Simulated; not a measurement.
# Monolayer GeCCl2 (chair type, a generated structure): simulated STM

Aim: relax monolayer GeCCl2 (chair type, a generated structure), then simulate its STM images at several biases.

Computed with an electronic-structure code (DFT PBE+D3(BJ), scalar-relativistic, plane waves, PAW, unless a step's input says otherwise).

## (1) Starting point

The structure is trigonal, space group P3m1 (No. 156). Conventional cell: a = 3.201 Å, b = 3.201 Å, c = 21.653 Å, α = 90.00°, β = 90.00°, γ = 120.00°. C (site symmetry 3m) has 1 Cl at 1.78 Å and 3 Ge at 1.96 Å as nearest neighbours. Around Ge (site symmetry 3m) lie 3 C at 1.96 Å and 1 Cl at 2.22 Å. Around Cl (site symmetry 3m) lie 1 C at 1.78 Å. Around Cl (site symmetry 3m) lie 1 Ge at 2.22 Å.

Coordinates:

```cif
data_structure
_symmetry_space_group_name_H-M 'P 1'
_symmetry_Int_Tables_number 1
_cell_length_a 3.2007
_cell_length_b 3.2007
_cell_length_c 21.6533
_cell_angle_alpha 90.000
_cell_angle_beta 90.000
_cell_angle_gamma 120.000
_cell_volume 192.11
loop_
_atom_site_label
_atom_site_type_symbol
_atom_site_fract_x
_atom_site_fract_y
_atom_site_fract_z
_atom_site_occupancy
C1 C 0.33333 0.66667 0.52525 1
Ge1 Ge 0.66667 0.33333 0.49507 1
Cl1 Cl 0.33333 0.66667 0.60745 1
Cl2 Cl 0.66667 0.33333 0.39255 1
```

Free-standing sheet.

## (2) Relaxing the sheet and its cell in the plane

Contents of input.yaml:

```yaml
crystal:
  lattice:
    - [3.20068, 0.0, 0.0]
    - [-1.60034, 2.77187019, 0.0]
    - [0.0, 0.0, 21.6533331068]
  atoms:
    - { symbol: C, position: [0.33333333, 0.66666667, 0.5252463033] }
    - { symbol: Ge, position: [0.66666667, 0.33333333, 0.4950738938] }
    - { symbol: Cl, position: [0.33333333, 0.66666667, 0.6074507348] }
    - { symbol: Cl, position: [0.66666667, 0.33333333, 0.3925492652] }
basis:
  ecutwfc: 420.0
  fft_grid_basis: typed
kpoints:
  mp_grid: { grid: [12, 12, 1] }
hamiltonian:
  xc: pbe
  dispersion: d3bj
  pseudopotentials: { kind: paw }
scf:
  occupations: { method: gaussian, width: 0.05 }
output:
  forces: true
  eigenvalues: true
  stress: true
efield:
  axis: 3
  dipole_correction: true
  ramp_width: 0.04
relax:
  adjacent_minimum: "off"
  f_tol: 0.02
  max_steps: 60
  cell: { fix: [c, alpha, beta], stress_tol: 0.05 }
```

Started as:

```
$ dft run input.yaml --threads 1 --pin off --max-ram 2211MiB --backend cpu --events-out ev --progress --plain --runs-dir out
```

The log of the run:

```text
Warning: RAYON_NUM_THREADS=1 ignored (pool sized by the plan → 1); use --threads N
Engine: dft, aarch64-unknown-linux-gnu
Pseudopotentials: kind: paw
Pseudopotential: C, paw, valence charge 4, recommended cutoff 420 eV (normal), C.paw
Pseudopotential: Ge, paw, valence charge 14, recommended cutoff 420 eV (normal), Ge.paw
Pseudopotential: Cl, paw, valence charge 7, recommended cutoff 420 eV (normal), Cl.paw
Functional definition: PBE
  parameter kappa = 0.804
  parameter beta = 0.06672455060314922
  exchange = pbe_x(kappa = kappa, mu = beta*pi^2/3)
  correlation = pbe_c(beta = beta)
Crystal: 4 atoms, lattice volume = 192.106 Å³
Basis set: ecut = 420 eV, 3817 PW (Γ), exchange–correlation on 48×48×300 points (8 copies of the dense FFT grid, shifted against one another)
Bands: 20, of which v1, the nominal top of the filled ones, is band 16 counted from 1 (15 counted from 0)
Symmetry: 6 space group operations
Space group: P3m1 (ITA 156), of the structure as read, at distance tolerance 5.8e-5 Å
k-points: 19 of 144 (time reversal used)
Non-local potential: C, projectors of the file, l = 0: 2, l = 1: 2, l = 2: 1
Non-local potential: Ge, projectors of the file, l = 0: 2, l = 1: 2, l = 2: 3, l = 3: 1
Non-local potential: Cl, projectors of the file, l = 0: 2, l = 1: 2, l = 2: 2
PAW form: soft (Blöchl's): semilocal exchange-correlation on the pseudo side does not see the compensation charge
PAW one-centre angular grid: C, 110 points (default); XC on 64 Gauss nodes
PAW one-centre angular grid: Ge, 590 points (default); XC on 64 Gauss nodes
PAW one-centre angular grid: Cl, 110 points (default); XC on 64 Gauss nodes
Initial density: superposition of atomic densities (neutral atoms: chi_scale 0, normalization atom), corrected by the library's trained network
Initial wavefunctions: pseudopotential atomic-orbital guess
Functional: x = pbe(κ = 0.804, μ = 0.2195149727645171), c = pbe(β = 0.06672455060314922)
SCF iter   1: F=—  HF=-6705.350297 eV  |F-HF|=—  |Δ(HF+E_count)|=         —  Δρ=2.39e-3  dr2=7.72e-2  ethr=1.77e-3  p=0.076 e·Å  D=7.17e-2 V/Å  ΔV_dip=-1.55 eV  dr2_dipole=1.77e-2  V_vac-E_F(+/−)=3.96/5.51 eV  ⟨swp⟩=8.1  Hψ=2274  notcnv=0
efield: sawtooth ramp at fractional position 0.9800 (placed from the atoms, in the widest stretch of the axis that holds none; the zero of the levels goes with the place), width 0.0400; the density the first Hamiltonian is built on has a dipole p = 0.076 e·Å; the dipole correction subtracts the counter field D = 7.17e-2 V/Å, which shifts the + side's vacuum level by -1.55 eV against the − side's; the planar-averaged density in the ramp window peaks in size at 4.0e-5 e/Å³
preconditioner: auto → none  [insulator: Δε(μ)=1.726 eV  Ē_g=11.243 eV  σ=0.050 eV  W_gap=1.00  n_scr=12 (ndim 8)  ℏωp=12.6 eV  f_vac=0.635  D(μ)=0.00/eV (n_scr^D=0)  ε∞_Penn≈2.2]
SCF iter   2: F=—  HF=-6705.413989 eV  |F-HF|=—  |Δ(HF+E_count)|=   6.37e-2  Δρ=5.68e-3  dr2=4.26e-1  ethr=2.41e-4  p=-0.021 e·Å  D=-1.97e-2 V/Å  ΔV_dip=0.43 eV  dr2_dipole=1.51e-1  V_vac-E_F(+/−)=4.48/4.05 eV  ⟨swp⟩=5.0  Hψ=1036  notcnv=0  recentre
SCF iter   3: F=—  HF=-6705.338190 eV  |F-HF|=—  |Δ(HF+E_count)|=   7.58e-2  Δρ=1.23e-3  dr2=7.69e-3  ethr=2.41e-4  p=0.061 e·Å  D=5.73e-2 V/Å  ΔV_dip=-1.24 eV  dr2_dipole=1.16e-3  V_vac-E_F(+/−)=3.98/5.22 eV  ⟨swp⟩=3.6  Hψ=911  notcnv=0
SCF iter   4: F=—  HF=-6705.337521 eV  |F-HF|=—  |Δ(HF+E_count)|=   6.70e-4  Δρ=4.14e-4  dr2=2.95e-4  ethr=2.40e-5  p=0.056 e·Å  D=5.31e-2 V/Å  ΔV_dip=-1.15 eV  dr2_dipole=1.91e-6  V_vac-E_F(+/−)=3.90/5.05 eV  ⟨swp⟩=2.3  Hψ=675  notcnv=0
SCF iter   5: F=—  HF=-6705.337764 eV  |F-HF|=—  |Δ(HF+E_count)|=   2.43e-4  Δρ=1.75e-4  dr2=7.41e-5  ethr=9.22e-7  p=0.057 e·Å  D=5.40e-2 V/Å  ΔV_dip=-1.17 eV  dr2_dipole=4.84e-8  V_vac-E_F(+/−)=3.86/5.03 eV  ⟨swp⟩=2.2  Hψ=611  notcnv=0
SCF iter   6: F=—  HF=-6705.337780 eV  |F-HF|=—  |Δ(HF+E_count)|=   1.57e-5  Δρ=1.05e-4  dr2=3.59e-5  ethr=2.32e-7  p=0.057 e·Å  D=5.40e-2 V/Å  ΔV_dip=-1.17 eV  dr2_dipole=6.75e-7  V_vac-E_F(+/−)=3.86/5.03 eV  ⟨swp⟩=2.9  Hψ=781  notcnv=0
SCF iter   7: F=—  HF=-6705.337789 eV  |F-HF|=—  |Δ(HF+E_count)|=   9.49e-6  Δρ=3.56e-5  dr2=1.80e-6  ethr=1.12e-7  p=0.057 e·Å  D=5.42e-2 V/Å  ΔV_dip=-1.17 eV  dr2_dipole=3.45e-8  V_vac-E_F(+/−)=3.85/5.03 eV  ⟨swp⟩=2.0  Hψ=463  notcnv=0
iter 8 did not close the SCF: its close was put off until two iterations running show no level that it waits for move by more than its bar (scf_convergence_deferred on its scf_iter line)
SCF iter   8: F=-6705.337794 eV  HF=-6705.337794 eV  |F-HF|=9.75e-8  |Δ(HF+E_count)|=   4.65e-6  Δρ=6.50e-6  dr2=7.49e-8  ethr=3.13e-10  p=0.058 e·Å  D=5.42e-2 V/Å  ΔV_dip=-1.17 eV  dr2_dipole=2.50e-10  V_vac-E_F(+/−)=3.85/5.02 eV  ⟨swp⟩=7.3  Hψ=2196  notcnv=0
iter 9 did not close the SCF: its close was put off until two iterations running show no level that it waits for move by more than its bar (scf_convergence_deferred on its scf_iter line)
SCF iter   9: F=-6705.337794 eV  HF=-6705.337794 eV  |F-HF|=8.53e-10  |Δ(HF+E_count)|=   1.30e-7  Δρ=2.33e-6  dr2=8.71e-9  ethr=2.34e-10  p=0.058 e·Å  D=5.42e-2 V/Å  ΔV_dip=-1.17 eV  dr2_dipole=6.53e-11  V_vac-E_F(+/−)=3.85/5.02 eV  ⟨swp⟩=4.7  Hψ=1721  notcnv=0
iter 10 did not close the SCF: its close was put off until two iterations running show no level that it waits for move by more than its bar (scf_convergence_deferred on its scf_iter line)
SCF iter  10: F=-6705.337794 eV  HF=-6705.337794 eV  |F-HF|=1.30e-9  |Δ(HF+E_count)|=   4.03e-9  Δρ=6.45e-7  dr2=2.02e-9  ethr=2.72e-11  p=0.058 e·Å  D=5.43e-2 V/Å  ΔV_dip=-1.17 eV  dr2_dipole=5.19e-10  V_vac-E_F(+/−)=3.85/5.02 eV  ⟨swp⟩=2.0  Hψ=1292  notcnv=0
SCF iter  11: F=-6705.337794 eV  HF=-6705.337794 eV  |F-HF|=5.55e-11  |Δ(HF+E_count)|=  1.88e-10  Δρ=2.69e-7  dr2=6.21e-10  ethr=6.31e-12  p=0.058 e·Å  D=5.42e-2 V/Å  ΔV_dip=-1.17 eV  dr2_dipole=2.11e-10  V_vac-E_F(+/−)=3.85/5.02 eV  ⟨swp⟩=1.7  Hψ=1116  notcnv=0
SCF 1 converged in 11 iterations: F = -6705.337794 eV  dr2 = 6.21e-10
relax step   1: F+E_penalty+E_count = -6705.33779400 eV  Δ(F+E_penalty+E_count) = +0.000e0 eV  max|allowed force component| = 1.312e0 eV/Å  Δτ_max = 0.0000 Å  P = +2.333 GPa  Ω = 192.106 Å³  fix = [c, alpha, beta]  reactions: c -2.008 GPa  (11 SCF iters, dr2 threshold 1.00e-7 eV, accepted)
[... from here on, the SCF cycles and remarks between the steps are left out ...]
relax step   2: F+E_penalty+E_count = -6705.60555229 eV  Δ(F+E_penalty+E_count) = -2.678e-1 eV  max|allowed force component| = 1.248e0 eV/Å  Δτ_max = 0.1159 Å  P = +1.031 GPa  Ω = 211.292 Å³  energy of the carried Pulay correction = -3.911e-3 eV  fix = [c, alpha, beta]  reactions: c +1.870 GPa  (8 SCF iters, dr2 threshold 4.00e-7 eV, accepted)
relax step   3: F+E_penalty+E_count = -6705.66618274 eV  Δ(F+E_penalty+E_count) = -6.063e-2 eV  max|allowed force component| = 1.715e-1 eV/Å  Δτ_max = 0.0471 Å  P = +0.219 GPa  Ω = 212.362 Å³  energy of the carried Pulay correction = -4.118e-3 eV  fix = [c, alpha, beta]  reactions: c +0.196 GPa  (8 SCF iters, dr2 threshold 4.00e-7 eV, accepted)
relax step   4: F+E_penalty+E_count = -6705.66781753 eV  Δ(F+E_penalty+E_count) = -1.635e-3 eV  max|allowed force component| = 3.546e-2 eV/Å  Δτ_max = 0.0066 Å  P = +0.028 GPa  Ω = 213.319 Å³  energy of the carried Pulay correction = -4.303e-3 eV  fix = [c, alpha, beta]  reactions: c -0.028 GPa  (6 SCF iters, dr2 threshold 4.00e-7 eV, accepted)
relax step   5: F+E_penalty+E_count = -6705.66784207 eV  Δ(F+E_penalty+E_count) = -2.454e-5 eV  max|allowed force component| = 1.024e-2 eV/Å  Δτ_max = 0.0011 Å  P = -0.013 GPa  Ω = 213.650 Å³  energy of the carried Pulay correction = -4.366e-3 eV  fix = [c, alpha, beta]  reactions: c -0.048 GPa  (6 SCF iters, dr2 threshold 7.86e-8 eV, accepted)
relax step   6: F+E_penalty+E_count = -6705.67605417 eV  Δ(F+E_penalty+E_count) = -8.212e-3 eV  max|allowed force component| = 1.083e-2 eV/Å  Δτ_max = 0.0000 Å  P = +0.035 GPa  Ω = 213.650 Å³  fix = [c, alpha, beta]  reactions: c -0.032 GPa  stress off target by 6.85e-2 GPa on what of the cell is left free  SCF on the basis re-selected at this cell (its energy is not comparable with the rows above)  (10 SCF iters)
relax step   7: F+E_penalty+E_count = -6705.67607767 eV  Δ(F+E_penalty+E_count) = -2.350e-5 eV  max|allowed force component| = 3.630e-3 eV/Å  Δτ_max = 0.0006 Å  P = +0.003 GPa  Ω = 214.076 Å³  energy of the carried Pulay correction = -7.986e-5 eV  fix = [c, alpha, beta]  reactions: c -0.001 GPa  (7 SCF iters, dr2 threshold 1.17e-8 eV, accepted)
relax step   8: F+E_penalty+E_count = -6705.67615507 eV  Δ(F+E_penalty+E_count) = -7.739e-5 eV  max|allowed force component| = 3.614e-3 eV/Å  Δτ_max = 0.0000 Å  P = +0.003 GPa  Ω = 214.076 Å³  fix = [c, alpha, beta]  reactions: c -0.002 GPa  stress off target by 5.66e-3 GPa on what of the cell is left free  SCF on the basis re-selected at this cell (its energy is not comparable with the rows above)  (9 SCF iters)
basis re-selected at this cell: Δ(F+E_penalty+E_count) = -7.739e-5 eV, ΔP = +0.000 GPa vs the last step (what re-selecting the basis moved, of the pressure what is left beyond the Pulay correction that the steps carried, after the strain that the cell walked since its last selection, with what the two solves' SCF thresholds leave and, on support functions, any second-order correction that the steps lacked; it is no measure of the basis error at this ecutwfc). This SCF's stress stands 5.66e-3 GPa from its target on what of the cell is left free (relax.cell.stress_tol is 5.00e-2 GPa) and its largest allowed force component is 3.61e-3 eV/Å (relax.f_tol is 2.00e-2 eV/Å): within both
SCF converged after 9 iterations
an eigenvalue changed by more than its tolerance at an iteration that met the thresholds in force, so the SCF went on 2 times, its first undamped step at iteration 8: the last check found none over its tolerance
Free energy (F): -6705.676155 eV
Harris-Foulkes:  -6705.676155 eV  (|F-HF|=3.27e-11)
Internal energy: -6705.676155 eV  (E = F + TS)
E sigma→0 (E₀):  -6705.676155 eV
Fermi energy:    -0.967399 eV
Dipole field:    D = 0.034437 V/Å  (p = 0.040741 e·Å, saw-weighted, corrected)
Work function:   Φ+ = 4.5044 eV   Φ− = 5.2500 eV
Levels:          The Fermi level and band energies are counted from a zero that moves with the ramp; work functions are not
--- Per-component energies (eV) ---
  E_band       = -451.559539
  E_kinetic    = 519.948739
  E_local      = -21926.831976  (includes V_loc(G=0)·N_el)
  E_nonlocal   = 504.622979
  E_hartree    = 10566.412349
  E_xc         = -336.231808
  E_vxc        = -366.152804  (∫ρ·V_xc dr)
  E_paw        = -3439.093848  (= ΣΔE_a)
  E_vpaw       = -315.945074  (= ΣTr[D̂ρ^β])
  E_aug_tail   = 0.000482  (compensation charges beyond the density's cutoff)
  E_efield     = 0.000701  (sawtooth field / dipole correction)
  E_vefield    = -0.026658  (∫n·V_field dr)
  E_ewald      = 7406.193477
  E_disp       = -0.697251  (pairwise vdW)
  E_smearing   = -0.000000  (= −TS)
  E_closure    = 0.000000  (closes the sum)
  Σ components = -6705.676155   (vs F -6705.676155, Δ=0.00e0)
--- Forces (eV/Å), atoms counted from 1 ---
  atom   1  C      0.00000000    -0.00000000    -0.00361346
  atom   2  Ge     0.00000000     0.00000000     0.00247015
  atom   3  Cl     0.00000000     0.00000000     0.00126266
  atom   4  Cl    -0.00000000    -0.00000000    -0.00011609
  max |Σ_I F_I| component: 3.27e-6 eV/Å
--- Stress (GPa, compression-positive) ---
        0.005662       0.000000       0.000000
        0.000000       0.005662      -0.000000
        0.000000      -0.000000      -0.001504
  P = ⅓ Tr σ = 0.0033 GPa (0.033 kbar)
--- Band table (eV; the first three rows and the last of 19) ---
  k-point 0: bands = ["-26.7262", "-26.6242", "-26.6242", "-26.5816", "-26.5816", "-18.9150", "-17.3489", "-14.3705", "-8.8831", "-5.8315", "-4.7379", "-4.7379", "-2.9130", "-2.9130", "-1.8281", "-1.8281", "-0.1077", "0.7742", "3.1100", "3.8056"]
  k-point 1: bands = ["-26.7245", "-26.6258", "-26.6240", "-26.5820", "-26.5794", "-18.8645", "-17.3073", "-14.3016", "-8.8608", "-5.8401", "-5.1500", "-4.8345", "-3.1608", "-2.9654", "-2.2231", "-1.9027", "0.3740", "0.8714", "3.1534", "3.6384"]
  k-point 2: bands = ["-26.7201", "-26.6299", "-26.6236", "-26.5832", "-26.5731", "-18.7222", "-17.1901", "-14.0971", "-8.8302", "-6.1087", "-5.8425", "-5.0845", "-3.7430", "-3.1030", "-2.9771", "-2.0858", "0.9447", "1.1898", "3.1524", "3.6674"]
  k-point 18: bands = ["-26.6969", "-26.6439", "-26.6310", "-26.5748", "-26.5560", "-17.9506", "-16.5477", "-12.0865", "-10.6342", "-7.9375", "-7.0036", "-6.3886", "-5.1732", "-4.6164", "-4.3605", "-4.0843", "2.3188", "2.5835", "3.6465", "4.6816"]
--- Relaxed structure (6 steps of the walk, 6 accepted, 2 SCFs on fresh bases) ---
  F+E_penalty+E_count = -6705.67615507 eV   max|allowed force component| = 3.614e-3 eV/Å   (the final SCF, on the basis selected at the relaxed cell)
  cell:  # Å, volume = 214.0759 Å³
    - [3.3787511071672593, 0.0, 2.9795658508732412e-127]
    - [-1.6893755535836297, 2.926084291871645, 1.251119207080628e-127]
    - [2.01574452539599e-126, 2.1411416418140726e-126, 21.6533331068]
  atoms:
    - { symbol: C, position: [0.3333333333333334, 0.6666666666666667, 0.5229494767378882] }
    - { symbol: Ge, position: [0.6666666666666666, 0.33333333333333337, 0.49489131463896285] }
    - { symbol: Cl, position: [0.3333333333333334, 0.6666666666666667, 0.6064826621935926] }
    - { symbol: Cl, position: [0.6666666666666666, 0.33333333333333337, 0.39599674352955644] }
```

Run time: 2.1 min. Hardware: 1 thread of Arm Neoverse N1, shared host; peak memory 0.42 GiB.

The steps of the relaxation:

```
step  E - E(step 1) (eV/cell)  largest force component (eV/Å)
   1                   0.0000                          1.3116
   2                  -0.2678                          1.2484
   3                  -0.3284                          0.1715
   4                  -0.3300                          0.0355
   5                  -0.3300                          0.0102
   6                  -0.3383                          0.0108
   7                  -0.3383                          0.0036
   8                  -0.3384                          0.0036
```

Step 1 is the start. Steps 6, 8 each repeat the geometry before them on a plane-wave basis chosen anew, so the energy can jump there without any move.


|  | before | after | change |
| --- | --- | --- | --- |
| a (Å) | 3.201 | 3.379 | +5.6 % |
| b (Å) | 3.201 | 3.379 | +5.6 % |
| γ (°) | 120.00 | 120.00 | +0.0 % |
| thickness between outer atoms (Å) | 4.653 | 4.558 | -2.1 % |

The cell repeats along c, and a dipole correction in the vacuum removes the field between the copies.

Read from this run: gap on the mesh 1.72 eV; dipole along +c 0.041 e·Å per cell.

## (3) The cell for the images

Clean surface before relaxation. Its planes from the bottom up:

| plane | atoms per cell | height over the lowest (Å) |
| --- | --- | --- |
| 1 | Cl | 0.00 |
| 2 | Ge | 2.14 |
| 3 | C | 2.75 |
| 4 | Cl | 4.56 |

(Continued in part 2 of 2.)
